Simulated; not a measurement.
# C2H7B (SMILES BCC): CAM-B3LYP/cc-pVDZ

Aim: the electronic atomisation energy of C2H7B at CAM-B3LYP/cc-pVDZ, from 4 runs. 

The calculation is run with an electronic-structure code.

47 further runs of the same task are left out: 47 set aside as unsound or not needed. Runs told in other sessions of the task aren't counted.

## Step 1: Starting point

C2H7B: 10 atoms, total charge 0, spin state singlet. As SMILES, `BCC`. The shape is that of a PBE0-D4/def2-TZVP optimisation.

Bond lengths: B1–C2 1.551 Å, C2–C3 1.522 Å, B1–H4 1.200 Å, B1–H5 1.199 Å, C2–H6 1.102 Å, C2–H7 1.102 Å, C3–H8 1.093 Å, C3–H9 1.093 Å, C3–H10 1.093 Å. Some angles: B1–C2–C3 118.3°, B1–C2–H6 106.6°, B1–C2–H7 106.4°, C3–C2–H6 111.1°, C3–C2–H7 111.1°, C2–B1–H4 122.2°, C2–B1–H5 119.5°, C2–C3–H8 112.2°, C2–C3–H9 111.1°, C2–C3–H10 111.1°.

## Step 2: A single-point energy at CAM-B3LYP/cc-pVDZ

Input file molecule.yaml:

```yaml
crystal:
  periodic: [false, false, false]
  atoms:
    - {symbol: B, position_ang: [-0.923200, 0.854800, -0.729500]}
    - {symbol: C, position_ang: [0.421700, 0.293700, -0.199000]}
    - {symbol: C, position_ang: [0.384700, -0.913600, 0.727600]}
    - {symbol: H, position_ang: [-1.979600, 0.366600, -0.436300]}
    - {symbol: H, position_ang: [-0.919600, 1.807100, -1.458300]}
    - {symbol: H, position_ang: [0.950700, 1.138100, 0.271400]}
    - {symbol: H, position_ang: [1.046800, 0.094100, -1.084500]}
    - {symbol: H, position_ang: [1.384300, -1.226700, 1.039300]}
    - {symbol: H, position_ang: [-0.190300, -0.697600, 1.631400]}
    - {symbol: H, position_ang: [-0.092300, -1.767800, 0.240900]}
basis:
  gaussian: {orbitals: cc-pVDZ}
output: {orbitals: {seedname: orbitals}}
accuracy: high
magnetization: {spin_polarized: false, initial_magnetization: 0}
hamiltonian: {xc: {name: CAM-B3LYP}}
```

The run is started by

```
dft run molecule.yaml --threads 1 --pin off --max-ram 2610MiB --events-out events.jsonl --progress --plain --runs-dir runs
```

The log of the run:

```text
Warning: RAYON_NUM_THREADS=1 ignored (pool sized by the plan → 1); use --threads N
Functional definition: CAM-B3LYP
  name "CAM-B3LYP"
  parameter alpha = 0.19
  parameter beta = 0.46
  parameter omega = 0.33/bohr
  parameter ac = 0.81
  exchange = (1 - alpha - beta)*b88_x + beta*b88_x_sr(omega) + alpha*exact_x + beta*exact_x_lr(omega)
  correlation = (1 - ac)*vwn5_c + ac*lyp_c
1881 factors; integrals over basis functions are off by at most 3.1e-9 eV
407 factors; integrals over basis functions are off by at most 2.2e-9 eV
mean field evaluation 1: about -2858.2356 eV, gradient 3.9e1 eV
mean field evaluation 2: about -2859.0267 eV, gradient 3.4e1 eV
mean field evaluation 4: about -2861.9234 eV, gradient 4.8e-1 eV
mean field evaluation 8: about -2861.9241 eV, gradient 8.9e-3 eV
mean field evaluation 16: about -2861.9241 eV, gradient 3.2e-7 eV
mean field -2861.92411505 eV, -105.1737713462 hartree, gradient 2.4e-8 eV, S^2 0.000000; 0 other end points of the search recorded, 0 dependent functions left out
reference -2861.92413515 eV, -105.1737720849 hartree; 12, 12 occupied and 65, 65 virtual orbitals, 1881 factors
Total energy: -2861.92413515 eV, -105.1737720849 hartree
```

Wall time 5.1 s (1 thread of Arm Neoverse V1, shared host); peak memory 0.23 GiB.

## Step 3: The B atom at the same level

Input file job.yaml:

```yaml
basis:
  gaussian: {orbitals: cc-pVDZ}
crystal:
  periodic: [false, false, false]
  atoms:
    - {symbol: B, position_ang: [0.000000, 0.000000, 0.000000]}
hamiltonian: {xc: {name: CAM-B3LYP}}
magnetization: {spin_polarized: true, initial_magnetization: 1}
accuracy: high
```

Run the same way, it converges to -24.63755 Eh (log not shown).

## Step 4: The C atom

Input file in.yaml:

```yaml
crystal:
  periodic: [false, false, false]
  atoms:
    - {symbol: C, position_ang: [0.000000, 0.000000, 0.000000]}
basis:
  gaussian:
    orbitals: cc-pVDZ
magnetization:
  spin_polarized: true
  initial_magnetization: 2
hamiltonian:
  xc: {name: CAM-B3LYP}
accuracy: high
```

Run the same way, it converges to -37.82936 Eh (log not shown).

## Step 5: The H atom

Input file molecule.yaml:

```yaml
crystal:
  periodic: [false, false, false]
  atoms:
    - {symbol: H, position_ang: [0.000000, 0.000000, 0.000000]}
basis:
  gaussian:
    orbitals: cc-pVDZ
magnetization:
  spin_polarized: true
  initial_magnetization: 1
hamiltonian:
  xc: {name: CAM-B3LYP}
accuracy: high
```

The run is started by

```
dft run molecule.yaml --threads 1 --pin off --max-ram 2610MiB --events-out events.jsonl --progress --plain --runs-dir runs
```

The log of the run:

```text
Warning: RAYON_NUM_THREADS=1 ignored (pool sized by the plan → 1); use --threads N
Functional definition: CAM-B3LYP
  name "CAM-B3LYP"
  parameter alpha = 0.19
  parameter beta = 0.46
  parameter omega = 0.33/bohr
  parameter ac = 0.81
  exchange = (1 - alpha - beta)*b88_x + beta*b88_x_sr(omega) + alpha*exact_x + beta*exact_x_lr(omega)
  correlation = (1 - ac)*vwn5_c + ac*lyp_c
15 factors; integrals over basis functions are off by at most 4.6e-8 eV
15 factors; integrals over basis functions are off by at most 8.5e-10 eV
mean field evaluation 1: about -13.5409 eV, gradient 7.1e-1 eV
mean field evaluation 2: about -13.5416 eV, gradient 7.3e-1 eV
mean field evaluation 4: about -13.5484 eV, gradient 6.8e-5 eV
mean field evaluation 8: about -13.5484 eV, gradient 4.1e-10 eV
mean field -13.54838089 eV, -0.4978938142 hartree, gradient 3.6e-10 eV, S^2 0.750000; 0 other end points of the search recorded, 0 dependent functions left out
reference -13.54839015 eV, -0.4978941546 hartree; 1, 0 occupied and 4, 5 virtual orbitals, 15 factors
Total energy: -13.54839015 eV, -0.4978941546 hartree
```

Run time: 0.18 s. Hardware: 1 thread of Arm Neoverse V1, shared host.

## Step 6: What came out

At CAM-B3LYP/cc-pVDZ:

| quantity | value |
| --- | --- |
| molecule: total energy | -105.17377 Eh |
| molecule: HOMO energy | -10.15 eV |
| molecule: LUMO energy | 0.02 eV |
| molecule: HOMO–LUMO gap | 10.17 eV |
| B atom: total energy | -24.63755 Eh |
| B atom: ⟨S²⟩ | 0.753 |
| C atom: total energy | -37.82936 Eh |
| C atom: ⟨S²⟩ | 2.002 |
| H atom: total energy | -0.49789 Eh |
| H atom: ⟨S²⟩ | 0.750 |
| electronic atomisation energy | 37.884 eV |

Taking the molecule apart into free atoms costs 37.88 eV (874 kcal/mol), before zero-point energy and without spin-orbit coupling.
